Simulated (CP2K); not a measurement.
# C16H21B (SMILES C=C(C)[C@]12C[C@](B3/C=C\C=C/[C@H](C)/C=C\3)(C1)C2): GFN1-xTB

What is the energy change on altering one bond length of C16H21B at GFN1-xTB? 

Program for the calculation: CP2K 2026.2.

3 further runs of the same task are left out: 1 that didn't finish, 2 set aside as unsound or not needed.

## 1. The molecule

The species is C16H21B (38 atoms), meant as a singlet with charge 0. As SMILES, `C=C(C)[C@]12C[C@](B3/C=C\C=C/[C@H](C)/C=C\3)(C1)C2`. The shape is that of a GFN2-xTB optimisation. This is one conformer, not always the lowest.

Some bond lengths: C1–C2 1.325 Å, C2–C3 1.499 Å, C2–C4 1.482 Å, C4–C5 1.536 Å, C5–C6 1.559 Å, C6–B7 1.573 Å, B7–C8 1.543 Å, C8–C9 1.352 Å, C9–C10 1.440 Å, C10–C11 1.337 Å, C11–C12 1.495 Å, C12–C13 1.524 Å, C12–C14 1.500 Å, B7–C15 1.544 Å, C14–C15 1.337 Å, C4–C16 1.541 Å. Some angles: C1–C2–C3 123.2°, C1–C2–C4 121.7°, C3–C2–C4 115.2°, C2–C4–C5 127.8°, C2–C4–C16 127.1°, C2–C4–C17 127.0°, C5–C4–C16 87.1°, C5–C4–C17 87.2°, C16–C4–C17 87.0°, C4–C5–C6 75.2°.

## 2. A single-point energy at GFN1-xTB

molecule.xyz reads:

```xyz
38

C     -4.711680     1.110210     1.119660
C     -4.180470     0.389820     0.143100
C     -4.995290    -0.249510    -0.940570
C     -2.719050     0.162210     0.050360
C     -1.630680     0.626130     1.029550
C     -0.860240    -0.137100    -0.089750
B      0.698870    -0.344350    -0.130220
C      1.245310    -1.484830     0.753850
C      2.401020    -2.184720     0.694590
C      3.594160    -1.921060    -0.066810
C      4.170890    -0.733200    -0.278750
C      3.630040     0.569390     0.217500
C      4.729670     1.578290     0.526610
C      2.759740     0.988800    -0.930020
C      1.497920     0.574320    -1.079440
C     -1.991250    -1.195880     0.006480
C     -1.779530     0.610900    -1.087770
H     -4.102390     1.557220     1.886520
H     -5.773080     1.280820     1.189730
H     -4.672850     0.115380    -1.915180
H     -4.853520    -1.329820    -0.925940
H     -6.052490    -0.031260    -0.814410
H     -1.445360     1.696720     1.093350
H     -1.628950     0.170760     2.018030
H      0.515210    -1.912810     1.437540
H      2.463750    -3.109960     1.264280
H      4.112270    -2.807350    -0.416610
H      5.087440    -0.679860    -0.851590
H      3.010890     0.393770     1.101200
H      5.346850     1.757990    -0.351910
H      5.368280     1.208960     1.326180
H      4.294420     2.524070     0.841760
H      3.238190     1.626750    -1.664690
H      0.965410     0.965110    -1.941130
H     -2.036670    -1.797320     0.912650
H     -2.145300    -1.814100    -0.876340
H     -1.627850     1.683810    -1.192120
H     -1.923730     0.141670    -2.059690
```

molecule.inp reads:

```
&GLOBAL
  PROJECT_NAME molecule
  RUN_TYPE ENERGY
  PRINT_LEVEL MEDIUM
&END GLOBAL

&FORCE_EVAL
  METHOD Quickstep
  &DFT
    CHARGE 0
    MULTIPLICITY 1
    &QS
      METHOD XTB
      EPS_DEFAULT 1.0E-10
      &XTB
        GFN_TYPE 1
        CHECK_ATOMIC_CHARGES F
      &END XTB
    &END QS
    &POISSON
      PERIODIC NONE
      POISSON_SOLVER ANALYTIC
    &END POISSON
    &SCF
      SCF_GUESS ATOMIC
      EPS_SCF 1.0E-07
      MAX_SCF 80
      ADDED_MOS 8
      &DIAGONALIZATION
        ALGORITHM STANDARD
      &END DIAGONALIZATION
      &MIXING
        METHOD DIRECT_P_MIXING
        ALPHA 0.4
      &END MIXING
      &SMEAR ON
        METHOD FERMI_DIRAC
        ELECTRONIC_TEMPERATURE [K] 300
      &END SMEAR
    &END SCF
    &PRINT
      &MOMENTS
        PERIODIC F
        REFERENCE COM
        MAX_MOMENT 1
      &END MOMENTS
      &MO ON
        ENERGIES T
        OCCUPATION_NUMBERS T
        NDIGITS 6
        &EACH
          QS_SCF 0
        &END EACH
        ADD_LAST NUMERIC
      &END MO
      &HIRSHFELD OFF
      &END HIRSHFELD
    &END PRINT
  &END DFT
  &SUBSYS
    &CELL
      ABC [angstrom] 27.4 21.6 20.1
      PERIODIC NONE
    &END CELL
    &TOPOLOGY
      COORD_FILE_NAME molecule.xyz
      COORD_FILE_FORMAT XYZ
      &CENTER_COORDINATES
      &END CENTER_COORDINATES
    &END TOPOLOGY
  &END SUBSYS
&END FORCE_EVAL
```

Run with:

```console
$ OMP_NUM_THREADS=1 cp2k.psmp -i molecule.inp -o molecule.out
```

Standard output:

```text
CP2K| version string:                                       CP2K version 2026.2
[...]
 GLOBAL| Method name                                                        CP2K
[...]
 GLOBAL| Run type                                                         ENERGY
[...]
                             - Atoms:                                         38
[...]
                             - Spherical basis functions:                    110
[...]
 Number of electrons:                                                         88
[...]
     1 P_Mix/Diag. 0.40E+00    0.0     0.19159334       -46.4347921986 -4.64E+01
[...]
    19 DIIS/Diag.  0.69E-07    0.0     0.00000007       -46.4447036999  7.11E-15
  *** SCF run converged in    19 steps ***
[...]
  Fermi energy:                                                -0.33950493744401
[...]
 TB_DIPOLE| Moment [Debye]          1.83378414      -0.22877392      -0.21817148
 TB_DIPOLE| Derivative [a.u.]       0.00000000       0.00000000       0.00000000
[...]
 ENERGY| Total FORCE_EVAL ( QS ) energy [hartree]            -46.444703699938380
[...]
```

It took 1.4 s on 1 thread of Intel Xeon Platinum 8488C (Sapphire Rapids), shared host; peak memory 0.2 GiB.

## 3. The distorted shape, same level

molecule.xyz reads:

```xyz
38

C     -4.525314     0.973443     1.421231
C     -3.994104     0.253053     0.444671
C     -4.808924    -0.386277    -0.638999
C     -2.532684     0.025443     0.351931
C     -1.444314     0.489363     1.331121
C     -0.673874    -0.273867     0.211821
B      0.885236    -0.481117     0.171351
C      1.431676    -1.621597     1.055421
C      2.587386    -2.321487     0.996161
C      3.780526    -2.057827     0.234761
C      4.357256    -0.869967     0.022821
C      3.816406     0.432623     0.519071
C      4.916036     1.441523     0.828181
C      2.946106     0.852033    -0.628449
C      1.684286     0.437553    -0.777869
C     -1.804884    -1.332647     0.308051
C     -1.593164     0.474133    -0.786199
H     -3.916024     1.420453     2.188091
H     -5.586714     1.144053     1.491301
H     -4.486484    -0.021387    -1.613609
H     -4.667154    -1.466587    -0.624369
H     -5.866124    -0.168027    -0.512839
H     -1.258994     1.559953     1.394921
H     -1.442584     0.033993     2.319601
H      0.701576    -2.049577     1.739111
H      2.650116    -3.246727     1.565851
H      4.298636    -2.944117    -0.115039
H      5.273806    -0.816627    -0.550019
H      3.197256     0.257003     1.402771
H      5.533216     1.621223    -0.050339
H      5.554646     1.072193     1.627751
H      4.480786     2.387303     1.143331
H      3.424556     1.489983    -1.363119
H      0.965410     0.965110    -1.941130
H     -1.850304    -1.934087     1.214221
H     -1.958934    -1.950867    -0.574769
H     -1.441484     1.547043    -0.890549
H     -1.737364     0.004903    -1.758119
```

qs.inp reads:

```
&GLOBAL
 PROJECT_NAME qs
 RUN_TYPE ENERGY
 PRINT_LEVEL MEDIUM
&END GLOBAL

&FORCE_EVAL
 METHOD Quickstep
 &DFT
  &QS
   METHOD XTB
   EPS_DEFAULT 1.0E-10
   &XTB
    GFN_TYPE 1
    CHECK_ATOMIC_CHARGES F
   &END XTB
  &END QS
  &POISSON
   PERIODIC NONE
   POISSON_SOLVER ANALYTIC
  &END POISSON
  &SCF
   SCF_GUESS ATOMIC
   EPS_SCF 1.0E-07
   MAX_SCF 80
   ADDED_MOS 8
   &DIAGONALIZATION
    ALGORITHM STANDARD
   &END DIAGONALIZATION
   &MIXING
    METHOD DIRECT_P_MIXING
    ALPHA 0.4
   &END MIXING
   &SMEAR ON
    METHOD FERMI_DIRAC
    ELECTRONIC_TEMPERATURE [K] 300
   &END SMEAR
  &END SCF
  &PRINT
   &MOMENTS
    PERIODIC F
    REFERENCE COM
    MAX_MOMENT 1
   &END MOMENTS
   &MO ON
    ENERGIES T
    OCCUPATION_NUMBERS T
    NDIGITS 6
    &EACH
     QS_SCF 0
    &END EACH
    ADD_LAST NUMERIC
   &END MO
   &HIRSHFELD OFF
   &END HIRSHFELD
  &END PRINT
 &END DFT
 &SUBSYS
  &CELL
   ABC 27.4 21.6 20.3
   PERIODIC NONE
  &END CELL
  &TOPOLOGY
   COORD_FILE_NAME molecule.xyz
   COORD_FILE_FORMAT XYZ
   &CENTER_COORDINATES
   &END CENTER_COORDINATES
  &END TOPOLOGY
 &END SUBSYS
&END FORCE_EVAL
```

Run with:

```console
$ OMP_NUM_THREADS=1 cp2k.psmp qs.inp > qs.out
```

Standard output:

```text
CP2K| version string:                                       CP2K version 2026.2
[...]
 GLOBAL| Method name                                                        CP2K
[...]
 GLOBAL| Run type                                                         ENERGY
[...]
                             - Atoms:                                         38
[...]
                             - Spherical basis functions:                    110
[...]
 Number of electrons:                                                         88
[...]
     1 P_Mix/Diag. 0.40E+00    0.0     0.20755609       -46.3891995997 -4.64E+01
[...]
    17 DIIS/Diag.  0.11E-06    0.0     0.00000007       -46.3999315863 -5.68E-14
  *** SCF run converged in    17 steps ***
[...]
  Fermi energy:                                                -0.34146338485736
[...]
 TB_DIPOLE| Moment [Debye]          1.99982982      -0.34688297       0.01831664
 TB_DIPOLE| Derivative [a.u.]       0.00000000       0.00000000       0.00000000
[...]
 ENERGY| Total FORCE_EVAL ( QS ) energy [hartree]            -46.399931586264110
[...]
```

It took 1.3 s on 1 thread of Intel Xeon Platinum 8488C (Sapphire Rapids), shared host; peak memory 0.2 GiB.

## 4. Outcome

Level: GFN1-xTB.

| quantity | value |
| --- | --- |
| first shape: total energy | -46.44470 Eh |
| first shape: dipole moment (from atomic charges alone) | 1.86 D |
| first shape: HOMO energy | -11.18 eV |
| first shape: LUMO energy | -8.38 eV |
| first shape: HOMO–LUMO gap | 2.80 eV |
| first shape: dispersion energy | -59.16 kJ/mol |
| distorted shape: total energy | -46.39993 Eh |
| distorted shape: dipole moment (from atomic charges alone) | 2.03 D |
| distorted shape: HOMO energy | -11.19 eV |
| distorted shape: LUMO energy | -8.43 eV |
| distorted shape: HOMO–LUMO gap | 2.75 eV |
| distorted shape: dispersion energy | -59.86 kJ/mol |
| energy change with the C15–H34 bond stretched from 1.086 to 1.466 Å | 1.218 eV |

With the C15–H34 bond stretched from 1.086 to 1.466 Å the energy rises by 1.22 eV (118 kJ/mol). The first shape isn't relaxed at this level, so the change isn't measured from a minimum. The dipole (first shape) comes from point charges on the atoms alone, without atomic dipoles, so it is partial. The dipole (distorted shape) comes from point charges on the atoms alone, without atomic dipoles, so it is partial.
